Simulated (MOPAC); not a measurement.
# C3H5ClFI (SMILES FCC(Cl)CI): a chain of runs, part 2 of 3

MOPAC 23.2.5. Earlier steps stand in the parts before.

## Step 4: Energy and one-electron properties at PM3 (COSMO acetonitrile) (run 3)

mol.mop reads:

```
PM3 1SCF LOCALIZE EPS=35.7 MULLIK ENPART AUX(PRECISION=6) THREADS=1
C3H5ClFI properties

F -0.617190 1 -1.793460 1 0.666800 1
C -0.896920 1 -0.838362 1 -0.261269 1
C -0.274495 1 0.511703 1 0.112137 1
Cl -0.927729 1 0.936572 1 1.731683 1
C 1.224429 1 0.456724 1 0.173468 1
I 1.990361 1 2.197666 1 -0.559111 1
H -1.995968 1 -0.763117 1 -0.318345 1
H -0.517110 1 -1.204528 1 -1.230434 1
H -0.641948 1 1.277628 1 -0.609862 1
H 1.611054 1 0.334663 1 1.201834 1
H 1.640268 1 -0.358056 1 -0.448010 1
```

Run with:

```
mopac mol.mop
```

mol.out:

```text
MOPAC v23.2.5
PM3 CALCULATION RESULTS

 *  PM3        - The PM3 Hamiltonian to be used
 *  EPS=35.7   - USE COSMO IMPLICIT SOLVATION MODEL
 *  1SCF       - DO 1 SCF AND THEN STOP
 *  THREADS=1  - MULTI-THREADING NOT USED
 *  AUX        - OUTPUT AUXILIARY INFORMATION
 *  ENPART     - ENERGY TO BE PARTITIONED INTO COMPONENTS
 *  LOCALIZE   - LOCALIZED ORBITALS TO BE PRINTED
 *  MULLIK     - THE MULLIKEN ANALYSIS TO BE PERFORMED
PM3 1SCF LOCALIZE EPS=35.7 MULLIK ENPART AUX(PRECISION=6) THREADS=1
 C3H5ClFI properties

   ATOM   CHEMICAL          X               Y               Z
  NUMBER   SYMBOL      (ANGSTROMS)     (ANGSTROMS)     (ANGSTROMS)

     1       F         -0.61719000  *  -1.79346000  *   0.66680000  *
     2       C         -0.89692000  *  -0.83836200  *  -0.26126900  *
     3       C         -0.27449500  *   0.51170300  *   0.11213700  *
     4      Cl         -0.92772900  *   0.93657200  *   1.73168300  *
     5       C          1.22442900  *   0.45672400  *   0.17346800  *
     6       I          1.99036100  *   2.19766600  *  -0.55911100  *
     7       H         -1.99596800  *  -0.76311700  *  -0.31834500  *
     8       H         -0.51711000  *  -1.20452800  *  -1.23043400  *
     9       H         -0.64194800  *   1.27762800  *  -0.60986200  *
    10       H          1.61105400  *   0.33466300  *   1.20183400  *
    11       H          1.64026800  *  -0.35805600  *  -0.44801000  *

          CARTESIAN COORDINATES

    NO.       ATOM           X           Y           Z

     1         F         -0.6172     -1.7935      0.6668
     2         C         -0.8969     -0.8384     -0.2613
     3         C         -0.2745      0.5117      0.1121
     4        Cl         -0.9277      0.9366      1.7317
     5         C          1.2244      0.4567      0.1735
     6         I          1.9904      2.1977     -0.5591
     7         H         -1.9960     -0.7631     -0.3183
     8         H         -0.5171     -1.2045     -1.2304
     9         H         -0.6419      1.2776     -0.6099
    10         H          1.6111      0.3347      1.2018
    11         H          1.6403     -0.3581     -0.4480

           Empirical Formula: C3 H5 F Cl I  =    11 atoms

      MOLECULAR POINT GROUP   :   C1

      RHF CALCULATION, NO. OF DOUBLY OCCUPIED LEVELS = 19

 -------------------------------------------------------------------------------
 PM3 1SCF LOCALIZE EPS=35.7 MULLIK ENPART AUX(PRECISION=6) THREADS=1
 C3H5ClFI properties

     1SCF WAS SPECIFIED, SO BFGS WAS NOT USED
     SCF FIELD WAS ACHIEVED

                              PM3 CALCULATION

          FINAL HEAT OF FORMATION =        -48.84854 KCAL/MOL =    -204.38228 KJ/MOL
          VAN DER WAALS AREA      =        150.04 SQUARE ANGSTROMS

          DIELECTRIC ENERGY       =         -0.18928 EV
          COSMO AREA              =        150.04 SQUARE ANGSTROMS
          COSMO VOLUME            =        148.53 CUBIC ANGSTROMS

          IONIZATION POTENTIAL    =          9.823946 EV
          HOMO LUMO ENERGIES (EV) =         -9.824 -0.845
          NO. OF FILLED LEVELS    =         19
          MOLECULAR WEIGHT        =        222.4284         POINT GROUP:  C1

          MOLECULAR DIMENSIONS (Angstroms)

            Atom       Atom       Distance
            H     7    I     6     4.97142
            H     8   Cl     4     3.58931
            H     9    H    10     2.78120

          SCF CALCULATIONS        =          2

          WALL-CLOCK TIME         =      0.016 SECONDS
          COMPUTATION TIME        =      0.016 SECONDS

   ATOM   CHEMICAL          X               Y               Z
  NUMBER   SYMBOL      (ANGSTROMS)     (ANGSTROMS)     (ANGSTROMS)

     1       F         -0.61719000  *  -1.79346000  *   0.66680000  *
     2       C         -0.89692000  *  -0.83836200  *  -0.26126900  *
     3       C         -0.27449500  *   0.51170300  *   0.11213700  *
     4      Cl         -0.92772900  *   0.93657200  *   1.73168300  *
     5       C          1.22442900  *   0.45672400  *   0.17346800  *
     6       I          1.99036100  *   2.19766600  *  -0.55911100  *
     7       H         -1.99596800  *  -0.76311700  *  -0.31834500  *
     8       H         -0.51711000  *  -1.20452800  *  -1.23043400  *
     9       H         -0.64194800  *   1.27762800  *  -0.60986200  *
    10       H          1.61105400  *   0.33466300  *   1.20183400  *
    11       H          1.64026800  *  -0.35805600  *  -0.44801000  *

                             CARTESIAN COORDINATES

   1    F       -0.617190000    -1.793460000     0.666800000
   2    C       -0.896920000    -0.838362000    -0.261269000
   3    C       -0.274495000     0.511703000     0.112137000
   4   Cl       -0.927729000     0.936572000     1.731683000
   5    C        1.224429000     0.456724000     0.173468000
   6    I        1.990361000     2.197666000    -0.559111000
   7    H       -1.995968000    -0.763117000    -0.318345000
   8    H       -0.517110000    -1.204528000    -1.230434000
   9    H       -0.641948000     1.277628000    -0.609862000
  10    H        1.611054000     0.334663000     1.201834000
  11    H        1.640268000    -0.358056000    -0.448010000

           Empirical Formula: C3 H5 F Cl I  =    11 atoms

      MOLECULAR POINT GROUP   :   C1

                  EIGENVALUES
 -55.57429 -35.22862 -28.38924 -22.75694 -19.70559 -18.35957 -18.34670 -17.46361
 -15.67130 -15.25713 -14.54198 -13.68221 -13.03521 -12.81522 -12.42721 -10.98580
 -10.91492  -9.88010  -9.82395  -0.84517   0.59620   2.25434   2.68018   3.14560
   3.28426   3.56552   3.76800   3.87833   4.00818

              NET ATOMIC CHARGES AND DIPOLE CONTRIBUTIONS

  ATOM NO.   TYPE          CHARGE      No. of ELECS.   s-Pop       p-Pop
    1          F          -0.161318        7.1613     1.77998     5.38134
    2          C           0.032290        3.9677     1.16157     2.80614
    3          C          -0.101662        4.1017     1.21934     2.88232
    4         Cl          -0.067707        7.0677     1.98358     5.08412
    5          C          -0.081793        4.0818     1.21369     2.86811
    6          I          -0.129625        7.1296     1.98440     5.14523
    7          H           0.079663        0.9203     0.92034
    8          H           0.082645        0.9174     0.91735
    9          H           0.132317        0.8677     0.86768
   10          H           0.108549        0.8915     0.89145
   11          H           0.106640        0.8934     0.89336
 DIPOLE           X         Y         Z       TOTAL
 POINT-CHG.    -0.642    -0.810    -1.496     1.818
 HYBRID         0.120     0.037    -0.545     0.560
 SUM           -0.522    -0.773    -2.041     2.244

          ATOMIC ORBITAL ELECTRON POPULATIONS

     Atom    s        px        py        pz
    1  F   1.77998   1.96580   1.69284   1.72270
    2  C   1.16157   1.01597   0.86000   0.93017
    3  C   1.21934   0.95321   1.00614   0.92297
    4 Cl   1.98358   1.87314   1.94677   1.26422
    5  C   1.21369   0.93928   0.88324   1.04558
    6  I   1.98440   1.87725   1.38170   1.88627
    7  H   0.92034
    8  H   0.91735
    9  H   0.86768
   10  H   0.89145
   11  H   0.89336

          NUMBER OF ITERATIONS =  13
          LOCALIZATION VALUE =  13.965127854

  NUMBER OF CENTERS  LMO ENERGY     COMPOSITION OF ORBITALS
                                    (AS PERCENT OF THE LMO)

   1    1.0005        -52.59772   CL 4 100.0
   2    1.9416        -23.42608   F  1 59.23   C  2 40.53
   3    2.0181        -20.97081   C  3 50.31   C  5 49.23
   4    2.0271        -20.57175   C  3 51.07   C  2 48.22
   5    1.9963        -19.36525   C  3 56.20   H  9 43.02
   6    1.0003        -19.21525   F  1 100.0
   7    1.9898        -19.13553   C  5 55.42   H 10 44.20
   8    1.9923        -19.10642   C  5 55.28   H 11 44.31
   9    2.0009        -19.10124   C  2 54.12   H  8 45.48
  10    1.9965        -19.08805   C  2 54.08   H  7 45.65
  11    2.0146        -17.76083   CL 4 53.52   C  3 45.82
  12    1.0167        -16.71848   F  1 99.17
  13    1.0097        -16.68796   F  1 99.52
  14    1.9880        -14.94523   I  6 56.40   C  5 43.01
  15    1.0001        -13.63424   I  6 100.0
  16    1.0069        -11.25857   CL 4 99.66
  17    1.0045        -11.24054   CL 4 99.78
  18    1.0044        -10.03135   I  6 99.78
  19    1.0016        -10.00427   I  6 99.92

                     LOCALIZED ORBITALS

    ROOT NO.    1           2           3           4           5           6

           -52.59772   -23.42608   -20.97081   -20.57175   -19.36525   -19.21525

  S  F   1  -0.00032     0.40059     0.00610     0.00857     0.01464     0.85386
 PX  F   1  -0.00015    -0.12990    -0.00172    -0.00264    -0.00484     0.10519
 PY  F   1  -0.00046     0.46674     0.00669     0.01022     0.01661    -0.36751
 PZ  F   1   0.00029    -0.44395    -0.00727    -0.00943    -0.01636     0.35308

  S  C   2  -0.00088     0.27490     0.01147    -0.37348    -0.02195    -0.00344
 PX  C   2   0.00414     0.13648    -0.01250    -0.26303    -0.01558     0.00346
 PY  C   2   0.00045    -0.38056     0.03151    -0.48677     0.01929     0.00298
 PZ  C   2   0.00060     0.40773    -0.00178    -0.19126    -0.02991     0.00419

  S  C   3  -0.00463    -0.00988    -0.39076    -0.38670     0.45089    -0.00067
 PX  C   3   0.00055     0.01329    -0.58852     0.22090    -0.20002     0.00047
 PY  C   3  -0.00258     0.01937     0.02929     0.54927     0.42291     0.00267
 PZ  C   3   0.00407     0.02056    -0.05667     0.10316    -0.37398    -0.00151

  S Cl   4   0.99112    -0.00185     0.00304     0.00288    -0.00225     0.00009
 PX Cl   4  -0.04826    -0.00504     0.00784     0.00866    -0.00542     0.00031
 PY Cl   4   0.03012     0.00319    -0.00554    -0.00452     0.00400    -0.00024
 PZ Cl   4   0.11909     0.01161    -0.02115    -0.01983     0.01118    -0.00076

  S  C   5  -0.00220    -0.00624    -0.37591     0.02463    -0.00323    -0.00196
 PX  C   5  -0.00318     0.00695     0.58861    -0.00497     0.02066    -0.00139
 PY  C   5   0.00096     0.00295    -0.05824     0.04795     0.04513     0.00099
 PZ  C   5  -0.00628    -0.00049     0.03409    -0.00766    -0.02769    -0.00031

  S  I   6  -0.00010    -0.00017     0.00281    -0.00504    -0.00498     0.00004
 PX  I   6   0.00034     0.00058    -0.00769     0.01395     0.01384    -0.00010
 PY  I   6   0.00034     0.00084    -0.01802     0.03120     0.02949    -0.00027
 PZ  I   6   0.00001    -0.00030     0.00772    -0.01341    -0.01214     0.00010

  S  H   7   0.00431    -0.01927    -0.02178     0.02692    -0.00131     0.00527

  S  H   8  -0.00034    -0.01891     0.00432     0.02713     0.00281     0.00512

  S  H   9   0.00775     0.01867     0.02221     0.01922     0.65587    -0.00219

  S  H  10   0.00804     0.00141     0.02463    -0.00889     0.01874     0.00229

  S  H  11  -0.00067     0.00468     0.02323     0.00932     0.00645     0.00223

    ROOT NO.    7           8           9          10          11          12

           -19.13553   -19.10642   -19.10124   -19.08805   -17.76083   -16.71848

  S  F   1  -0.00058    -0.00077    -0.00398    -0.00411     0.00823    -0.00385
 PX  F   1  -0.00013     0.00033     0.00204    -0.00053    -0.00337     0.54615
 PY  F   1  -0.00087    -0.00058    -0.00538    -0.00478     0.00924     0.64966
 PZ  F   1   0.00038     0.00079     0.00277     0.00464    -0.00922     0.52095

  S  C   2   0.00425    -0.01552     0.42680     0.42629     0.01472     0.00967
 PX  C   2   0.00134    -0.00553     0.24684    -0.59652     0.01821     0.03286
 PY  C   2   0.00443    -0.01225    -0.19678     0.05617     0.03256     0.04927
 PZ  C   2   0.00075     0.00532    -0.50932     0.00922    -0.02060     0.02716

  S  C   3  -0.00545    -0.01581    -0.01839    -0.01473    -0.31785    -0.03041
 PX  C   3  -0.01901    -0.00553     0.02988    -0.02393     0.19273     0.01892
 PY  C   3   0.00456    -0.02714     0.00375     0.01926    -0.13052     0.04049
 PZ  C   3   0.04137    -0.03396    -0.02953     0.01618    -0.55041     0.01268

  S Cl   4  -0.00443     0.00404     0.00426    -0.00193    -0.09689     0.00016
 PX Cl   4  -0.01149     0.01105     0.01136    -0.00399    -0.26522     0.00045
 PY Cl   4   0.00706    -0.00651    -0.00717     0.00298     0.16779    -0.00195
 PZ Cl   4   0.02619    -0.02723    -0.02878     0.01208     0.65372    -0.00256

  S  C   5   0.43824     0.43543    -0.01477     0.01751     0.02333    -0.00097
 PX  C   5   0.20122     0.21683     0.00361    -0.01838    -0.02082    -0.00340
 PY  C   5  -0.00190    -0.40572     0.00520     0.00926     0.00466     0.00595
 PZ  C   5   0.56716    -0.38928     0.00770    -0.00367    -0.02537    -0.00161

  S  I   6  -0.00233    -0.00225     0.00042    -0.00121    -0.00186    -0.00065
 PX  I   6   0.00648     0.00630    -0.00112     0.00357     0.00565     0.00239
 PY  I   6   0.01380     0.01292    -0.00268     0.00723     0.01146     0.00398
 PZ  I   6  -0.00498    -0.00630     0.00104    -0.00310    -0.00450    -0.00172

  S  H   7  -0.00305     0.00740    -0.01280     0.67568     0.00507     0.01861

  S  H   8   0.00028     0.01017     0.67440    -0.01290    -0.02631     0.01678

  S  H   9   0.01823     0.00758     0.00291    -0.00048     0.02982     0.00860

  S  H  10   0.66486    -0.00941     0.00455    -0.00440     0.01609     0.00238

  S  H  11  -0.00930     0.66569     0.01553    -0.00196    -0.02525     0.00624

    ROOT NO.   13          14          15          16          17          18

           -16.68796   -14.94523   -13.63424   -11.25857   -11.24054   -10.03135

  S  F   1  -0.00048    -0.00016    -0.00006     0.00145     0.00106     0.00074
 PX  F   1   0.81033     0.00039     0.00001    -0.00111    -0.00092     0.00006
 PY  F   1  -0.26624     0.00060    -0.00005     0.00092     0.00083     0.00125
 PZ  F   1  -0.51737     0.00082     0.00008    -0.00230    -0.00152    -0.00047

  S  C   2  -0.00026    -0.01620    -0.00066     0.01772     0.00778    -0.00426
 PX  C   2   0.03710    -0.00783    -0.00024     0.00429     0.00872    -0.00246
 PY  C   2  -0.01270    -0.02254    -0.00081     0.02123     0.01296    -0.00528
 PZ  C   2  -0.02418    -0.00700    -0.00012    -0.00229     0.00005    -0.00386

  S  C   3   0.00162     0.02388    -0.00215     0.00138    -0.00743     0.02449
 PX  C   3  -0.00508     0.02042    -0.00137     0.03136    -0.01591     0.01503
 PY  C   3   0.00049    -0.02231    -0.00284     0.02059     0.02275     0.00333
 PZ  C   3   0.00428     0.01009     0.00207     0.00568    -0.00606    -0.00497

  S Cl   4  -0.00061    -0.00146    -0.00009     0.00019     0.00075    -0.00041
 PX Cl   4  -0.00115    -0.00455    -0.00011     0.80588    -0.46242    -0.00215
 PY Cl   4   0.00068     0.00290     0.00017     0.56004     0.79400     0.00100
 PZ Cl   4   0.00320     0.00877     0.00027     0.18293    -0.39180     0.00408

  S  C   5  -0.00129    -0.28518    -0.00086    -0.02198     0.01685    -0.00673
 PX  C   5  -0.00251    -0.18225    -0.00301     0.01607    -0.01187     0.02712
 PY  C   5   0.00094    -0.51867     0.00152    -0.00266    -0.00162    -0.00413
 PZ  C   5   0.00148     0.21567    -0.00066    -0.00251     0.00631     0.00335

  S  I   6   0.00016    -0.10087     0.99093     0.00077    -0.00029     0.00065
 PX  I   6  -0.00051     0.27845     0.04989    -0.00235     0.00121     0.92272
 PY  I   6  -0.00111     0.63494     0.11442    -0.00428     0.00218    -0.30835
 PZ  I   6   0.00040    -0.27038    -0.04910     0.00185    -0.00115     0.22650

  S  H   7   0.03556     0.00813     0.00020    -0.00866     0.00034     0.00239

  S  H   8  -0.03668     0.00073     0.00021    -0.01030    -0.00400    -0.00091

  S  H   9  -0.00031     0.01681     0.00435    -0.00215    -0.01871    -0.01924

  S  H  10   0.00021     0.03964     0.00203     0.01296    -0.01395    -0.00629

  S  H  11   0.00393     0.03833     0.00216     0.00850    -0.00422    -0.00485

    ROOT NO.   19

           -10.00427

  S  F   1   0.00009
 PX  F   1  -0.00013
 PY  F   1   0.00009
 PZ  F   1  -0.00012

  S  C   2   0.00053
 PX  C   2   0.00074
 PY  C   2   0.00102
 PZ  C   2   0.00000

  S  C   3  -0.00009
 PX  C   3  -0.00166
 PY  C   3   0.00218
 PZ  C   3  -0.00268

  S Cl   4   0.00017
 PX Cl   4   0.00026
 PY Cl   4  -0.00020
 PZ Cl   4  -0.00016

  S  C   5   0.00032
 PX  C   5  -0.00209
 PY  C   5   0.00716
 PZ  C   5   0.01631

  S  I   6   0.00031
 PX  I   6  -0.08124
 PY  I   6   0.42046
 PZ  I   6   0.90323

  S  H   7   0.00012

  S  H   8  -0.00069

  S  H   9  -0.00333

  S  H  10  -0.01423

  S  H  11   0.01533

          BONDING CONTRIBUTION OF EACH M.O.

  0.0016  1.9204  1.9691  1.9619  1.9644  0.0008  1.9644  1.9668  1.9751  1.9739
  1.9675  0.0496  0.0290  1.9414  0.0004  0.0206  0.0133  0.0131  0.0048 -1.9939
 -2.0101 -2.0999 -1.9980 -1.9076 -1.9579 -1.9586 -1.9527 -1.9294 -1.9299

            For more detail of energy partitioning, add keyword 'LARGE'

                    Total contribution from hydrogen bonds:         0.000 disp.:    0.000 Tot:     0.000 kcal/mol

***  SUMMARY OF ENERGY PARTITION  ***
 ---------------------------------------
     ONE-CENTER TERMS

 ELECTRON-NUCLEAR  (ONE-ELECTRON)        -2282.1563 EV
 ELECTRON-ELECTRON (TWO-ELECTRON)          920.9559 EV

 TOTAL OF ONE-CENTER TERMS               -1361.2005 EV
 ---------------------------------------
     TWO-CENTER TERMS

 RESONANCE ENERGY                         -108.8573 EV
 EXCHANGE ENERGY                           -51.8888 EV

 EXCHANGE + RESONANCE ENERGY:             -160.7461 EV

 ELECTRON-ELECTRON REPULSION              3075.0481 EV
 ELECTRON-NUCLEAR ATTRACTION             -6209.5796 EV
 NUCLEAR-NUCLEAR REPULSION                3177.7534 EV

 TOTAL ELECTROSTATIC INTERACTION            43.2220 EV

 GRAND TOTAL OF TWO-CENTER TERMS          -117.5241 EV
 ---------------------------------------
 ETOT (EONE + ETWO)                      -1478.7246 EV

           MULLIKEN POPULATION ANALYSIS

        MULLIKEN POPULATIONS AND CHARGES

      NO.  ATOM   POPULATION      CHARGE
        1    F     7.164020     -0.164020
        2    C     4.116839     -0.116839
        3    C     4.195223     -0.195223
        4   Cl     7.074191     -0.074191
        5    C     4.276059     -0.276059
        6    I     7.116319     -0.116319
        7    H     0.840296      0.159704
        8    H     0.838950      0.161050
        9    H     0.775002      0.224998
       10    H     0.799605      0.200395
       11    H     0.803494      0.196506

 *                    *
 * JOB ENDED NORMALLY *
 *                    *

 TOTAL JOB TIME:             0.02 SECONDS

 == MOPAC DONE ==
```

Run time: 0.04 s. Hardware: 1 thread of Arm Neoverse N1, shared host.

Atomic charges (e):

```tsv
atom	program's own	Mulliken
F1	-0.161	-0.164
C2	+0.032	-0.117
C3	-0.102	-0.195
Cl4	-0.068	-0.074
C5	-0.082	-0.276
I6	-0.130	-0.116
H7	+0.080	+0.160
H8	+0.083	+0.161
H9	+0.132	+0.225
H10	+0.109	+0.200
H11	+0.107	+0.197
```

(Part 2 of 3 ends here.)
